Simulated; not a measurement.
# Al6Fe5Co: a trial structure relaxed

Aim: relax a trial structure of Al6Fe5Co and see where it ends.

Method: DFT PBE, scalar-relativistic, plane waves, PAW.

**1. Starting point**

The structure is tetragonal, space group P4/mmm (No. 123). Conventional cell: a = 2.993 Å, b = 2.993 Å, c = 17.957 Å, α = 90.00°, β = 90.00°, γ = 90.00°. Al (site symmetry 4mm) is surrounded by 8 Fe at 2.59 Å. Al (site symmetry 4mm) is surrounded by 4 Co at 2.59 Å and 4 Fe at 2.59 Å. Around Fe (site symmetry 4/mmm) lie 8 Al at 2.59 Å. Fe (site symmetry 4mm) has 8 Al at 2.59 Å as nearest neighbours. Co (site symmetry 4/mmm) has 8 Al at 2.59 Å as nearest neighbours.

Structure file:

```cif
data_structure
_symmetry_space_group_name_H-M 'P 1'
_symmetry_Int_Tables_number 1
_cell_length_a 2.9928
_cell_length_b 2.9928
_cell_length_c 17.9568
_cell_angle_alpha 90.000
_cell_angle_beta 90.000
_cell_angle_gamma 90.000
_cell_volume 160.84
loop_
_atom_site_label
_atom_site_type_symbol
_atom_site_fract_x
_atom_site_fract_y
_atom_site_fract_z
_atom_site_occupancy
Al1 Al 0.00000 0.00000 0.58333 1
Al2 Al 0.00000 0.00000 0.41667 1
Al3 Al 0.00000 0.00000 0.25000 1
Al4 Al 0.00000 0.00000 0.08333 1
Al5 Al 0.00000 0.00000 0.91667 1
Al6 Al 0.00000 0.00000 0.75000 1
Fe1 Fe 0.50000 0.50000 0.50000 1
Fe2 Fe 0.50000 0.50000 0.33333 1
Fe3 Fe 0.50000 0.50000 0.16667 1
Fe4 Fe 0.50000 0.50000 0.83333 1
Fe5 Fe 0.50000 0.50000 0.66667 1
Co1 Co 0.50000 0.50000 0.00000 1
```

The start is an ordering of an alloy on its end members' structure types: elements ordered on the sites of the AlFe type, Co/Fe on Fe (P4/mmm, No. 123).

**2. The guess as it stands, on a coarse mesh**

Contents of input.yaml:

```yaml
crystal:
  lattice:
    - [2.99279614, 0.0, 0.0]
    - [0.0, 2.99279614, 0.0]
    - [0.0, 0.0, 17.95677685]
  atoms:
    - { symbol: Al, position: [0.0, 0.0, 0.58333333] }
    - { symbol: Al, position: [0.0, 0.0, 0.41666667] }
    - { symbol: Al, position: [0.0, 0.0, 0.25] }
    - { symbol: Al, position: [0.0, 0.0, 0.08333333] }
    - { symbol: Al, position: [0.0, 0.0, 0.91666667] }
    - { symbol: Al, position: [0.0, 0.0, 0.75] }
    - { symbol: Fe, position: [0.5, 0.5, 0.5], spin: 4.0 }
    - { symbol: Fe, position: [0.5, 0.5, 0.33333333], spin: 4.0 }
    - { symbol: Fe, position: [0.5, 0.5, 0.16666667], spin: 4.0 }
    - { symbol: Fe, position: [0.5, 0.5, 0.83333333], spin: 4.0 }
    - { symbol: Fe, position: [0.5, 0.5, 0.66666667], spin: 4.0 }
    - { symbol: Co, position: [0.5, 0.5, 0.0], spin: 3.0 }
basis:
  ecutwfc: 420
kpoints:
  mp_grid: { grid: [6, 6, 1] }
hamiltonian:
  xc: pbe
scf:
  occupations: { method: gaussian, width: 0.1 }
  lower_state_search: "off"
output:
  forces: true
  stress: true
  eigenvalues: true
  populations: true
magnetization:
  spin_polarized: true
```

Command:

```
dft run input.yaml --threads 1 --pin off --max-ram 2560MiB --backend cpu --events-out ev --progress --plain --runs-dir out
```

Standard output, shortened:

```text
[...]
SCF converged after 37 iterations
Magnetization: 3.4988 μB (59.2494 up, 55.7506 down)
Absolute magnetization: 4.7431 μB (∫|ρ↑−ρ↓|, with the PAW one-centre terms)
Spin contamination: 0.2228 ħ² per cell (⟨S²⟩ above its minimum at these occupations)
[...]
Free energy (F): -30756.964620 eV
[...]
E sigma→0 (E₀):  -30756.940018 eV
Entropy (-TS):   -0.049203 eV (-4.100 meV/atom)
Fermi energy:    12.178582 eV
[...]
--- Forces (eV/Å), atoms counted from 1 ---
  atom   1  Al     0.00000000     0.00000000     0.00208748
  atom   2  Al     0.00000000     0.00000000    -0.00208748
  atom   3  Al     0.00000000     0.00000000    -0.01173868
[...]
--- Stress (GPa, compression-positive) ---
      -16.907596       0.000000       0.000000
        0.000000     -16.907596       0.000000
        0.000000       0.000000     -17.154934
  P = ⅓ Tr σ = -16.9900 GPa (-169.900 kbar)
--- Band table (eV; the first three rows and the last of 20) ---
[...]
--- Löwdin populations: 12 sites ---
  site symbol       q [e]    m [muB]
     0     Al      3.2035    -0.0670
     1     Al      3.2035    -0.0670
     2     Al      3.2035    -0.0676
     3     Al      3.2287    -0.0097
     4     Al      3.2287    -0.0097
     5     Al      3.2035    -0.0676
     6     Fe     15.6342     0.8143
     7     Fe     15.6325     0.8228
     8     Fe     15.6383     0.8134
     9     Fe     15.6383     0.8134
    10     Fe     15.6325     0.8228
    11     Co     16.5705    -0.2982
  spilling = 0.008542 (of n_electrons = 115.000000)
```

Wall time 46 s (1 thread of Arm Neoverse V2, shared host); peak memory 0.58 GiB.

Per atom:

| atom | moment in the atom's sphere (μB) | Löwdin electrons |
| --- | --- | --- |
| Al1 | -0.03 | 3.20 |
| Al2 | -0.03 | 3.20 |
| Al3 | -0.03 | 3.20 |
| Al4 | -0.01 | 3.23 |
| Al5 | -0.01 | 3.23 |
| Al6 | -0.03 | 3.20 |
| Fe7 | 0.79 | 15.63 |
| Fe8 | 0.80 | 15.63 |
| Fe9 | 0.79 | 15.64 |
| Fe10 | 0.79 | 15.64 |
| Fe11 | 0.80 | 15.63 |
| Co12 | -0.30 | 16.57 |

The Löwdin counts miss 0.98 of the 115 electrons, which the atomic orbitals do not span, so they are no charges.

From the probe: pressure -17.0 GPa, largest force 0.02 eV/Å, gap on this mesh none (metal). A guess like this is first relaxed loosely on the coarse mesh.

(Part 1 of 4 ends here.)
